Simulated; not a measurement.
# Sc2Al2GeC2O2: the cost of one run

Program: an electronic-structure code. Level of theory: DFT PBEsol, plane waves, PAW, scalar-relativistic, no spin polarisation. These are calculated values, not measurements.

### Step 1. The structure to begin with

The cell holds 9 atoms (C2Al2GeO2Sc2): a = 3.565 Å, b = 3.395 Å, c = 10.990 Å, α = 97.65°, β = 99.06°, γ = 59.51°.

Coordinates:

```xyz
9
Lattice="1.8134 3.0697 0.0055 -1.6424 2.9710 0.0434 -0.1738 -1.9267 10.8181" Properties=species:S:1:pos:R:3 pbc="T T T"
Sc   -1.6158    2.9619    0.0643
Sc    0.0032    1.9810    5.4181
Al    0.0388    4.0552    2.3578
Al   -0.1274    0.0778    8.5109
O    -0.0353    0.0942    6.3824
O     0.0770    4.0726    4.4292
C     0.0003    2.0638    9.2925
C     0.0429    2.0309    1.6037
Ge   -0.1757    0.2476    3.0384
```

### Step 2. Molecular dynamics

Contents of input.yaml:

```yaml
crystal:
  lattice:
    - [1.813415, 3.069718, 0.00546]
    - [-1.642414, 2.97099, 0.04338]
    - [-0.173772, -1.926736, 10.818136]
  atoms:
    - { symbol: Sc, position: [0.00686, 0.991143, 0.00197] }
    - { symbol: Sc, position: [0.488846, 0.485064, 0.498645] }
    - { symbol: Al, position: [0.725369, 0.754591, 0.214557] }
    - { symbol: Al, position: [0.25319, 0.274008, 0.785502] }
    - { symbol: O, position: [0.212683, 0.194001, 0.58909] }
    - { symbol: O, position: [0.806493, 0.800654, 0.405807] }
    - { symbol: C, position: [0.627267, 0.601817, 0.85624] }
    - { symbol: C, position: [0.383767, 0.382077, 0.146514] }
    - { symbol: Ge, position: [0.087794, 0.174284, 0.280115] }
kpoints:
  mp_grid: { grid: [5, 5, 2] }
magnetization:
  spin_polarized: false
scf:
  occupations: { method: fermi_dirac, width: 0.1 }
hamiltonian:
  pseudopotentials: { kind: paw }
  xc: pbesol
basis:
  ecutwfc: 420
md:
  timestep: 1.0
  n_steps: 20
  ensemble: nve
  temperature: 300.0
  initial_velocities: maxwell_boltzmann
  seed: 339388
```

On the command line:

```console
> dft run input.yaml --threads 2 --pin off --max-ram 2560MiB --backend cpu --events-out ev --progress --plain --runs-dir out
```

What time and memory should one allow on 2 threads of an x86-64 CPU, shared host?

About 35 s, with a peak of 0.57 GiB.
